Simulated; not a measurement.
# Ru3N2: a trial structure relaxed

Aim: relax Ru3N2 from this start, La2O3 type (P321, No. 150), and see where it ends.

Program: an electronic-structure code. Level of theory: DFT PBE, scalar-relativistic, plane waves, PAW. These are calculated values, not measurements.

## (1) Starting point

The structure is trigonal, space group P321 (No. 150). The conventional cell has a = 3.332 Å, b = 3.332 Å, c = 5.188 Å, α = 90.00°, β = 90.00°, γ = 120.00°. Around Ru (site symmetry 2) lie 2 Ru at 1.44 Å and 2 N at 1.82 Å. N (site symmetry 3) has 3 Ru at 1.82 Å as nearest neighbours.

Coordinates:

```
CELL_PARAMETERS angstrom
3.33170 0.00000 0.00000
-1.66585 2.88534 0.00000
0.00000 0.00000 5.18829
ATOMIC_POSITIONS crystal
Ru 0.25000 0.25000 0.00000
Ru 0.75000 0.00000 0.00000
Ru 0.00000 0.75000 0.00000
N 0.33333 0.66667 0.25000
N 0.66667 0.33333 0.75000
```

## (2) Quick check of gap, pressure and forces

Contents of input.yaml:

```yaml
crystal:
  lattice:
    - [3.3316984287, 0.0, 0.0]
    - [-1.6658492143, 2.885335477, 0.0]
    - [0.0, 0.0, 5.1882936431]
  atoms:
    - { symbol: Ru, position: [0.25, 0.25, 0.0], spin: 1.0 }
    - { symbol: Ru, position: [0.75, 0.0, 0.0], spin: 1.0 }
    - { symbol: Ru, position: [0.0, 0.75, 0.0], spin: 1.0 }
    - { symbol: "N", position: [0.3333333333, 0.6666666667, 0.25] }
    - { symbol: "N", position: [0.6666666667, 0.3333333333, 0.75] }
basis:
  ecutwfc: 420
kpoints:
  mp_grid: { grid: [6, 6, 4] }
hamiltonian:
  xc: pbe
scf:
  occupations: { method: gaussian, width: 0.1 }
  lower_state_search: "off"
output:
  forces: true
  stress: true
  eigenvalues: true
  populations: true
magnetization:
  spin_polarized: true
```

Run with:

```sh
dft run input.yaml --threads 1 --pin off --max-ram 2560MiB --backend cpu --events-out ev --progress --plain --runs-dir out
```

What it wrote, shortened:

```text
[...]
SCF converged after 16 iterations
Magnetization: 0.0000 μB (29.0000 up, 29.0000 down)
Absolute magnetization: 0.0000 μB (∫|ρ↑−ρ↓|, with the PAW one-centre terms)
Spin contamination: 0.0000 ħ² per cell (⟨S²⟩ above its minimum at these occupations)
Per-site moments (μB) at R_I (Å): [(4.971450764679628e-7, 0.5951004421315488), (4.971450763974412e-7, 0.5951004421315489), (4.97145076447308e-7, 0.5951004421315488), (6.531660477359219e-7, 0.7494775039375504), (6.531660477206035e-7, 0.7494775039375503)]
Free energy (F): -18292.625945 eV
[...]
E sigma→0 (E₀):  -18292.619221 eV
Entropy (-TS):   -0.013449 eV (-2.690 meV/atom)
Fermi energy:    22.090091 eV
[...]
  atom   2  Ru  -208.61284381     0.00000000    -0.00000000
  atom   3  Ru   104.30642191  -180.66402230    -0.00000000
  atom   4  N      0.00000000     0.00000000    12.98936995
  atom   5  N     -0.00000000    -0.00000000   -12.98936995
[...]
--- Stress (GPa, compression-positive) ---
     1198.217848       0.000000       0.000000
        0.000000    1198.217848       0.000000
        0.000000       0.000000     110.394357
  P = ⅓ Tr σ = 835.6100 GPa (8356.100 kbar)
--- Band table (eV; the first three rows and the last of 48) ---
[...]
--- Löwdin populations: 5 sites ---
  site symbol       q [e]    m [muB]
     0     Ru     15.1595     0.0000
     1     Ru     15.1595     0.0000
     2     Ru     15.1595     0.0000
     3      N      5.8259     0.0000
     4      N      5.8259     0.0000
  spilling = 0.014995 (of n_electrons = 58.000000)
```

Run time: 39 s. Hardware: 1 thread of Intel Xeon at 2.50GHz (Skylake/Cascade Lake), shared host; peak memory 0.34 GiB.

Per atom:

```
atom  Löwdin electrons
 Ru1             15.16
 Ru2             15.16
 Ru3             15.16
  N4              5.83
  N5              5.83
```

The Löwdin counts miss 0.87 of the 58 electrons, which the atomic orbitals do not span, so they are no charges.

Read-out: pressure 835.6 GPa, largest force 208.61 eV/Å, gap on this mesh none (metal). With stress or forces this large, a rough relaxation on a coarse mesh goes ahead of the careful one.

(Continued in part 2 of 4.)
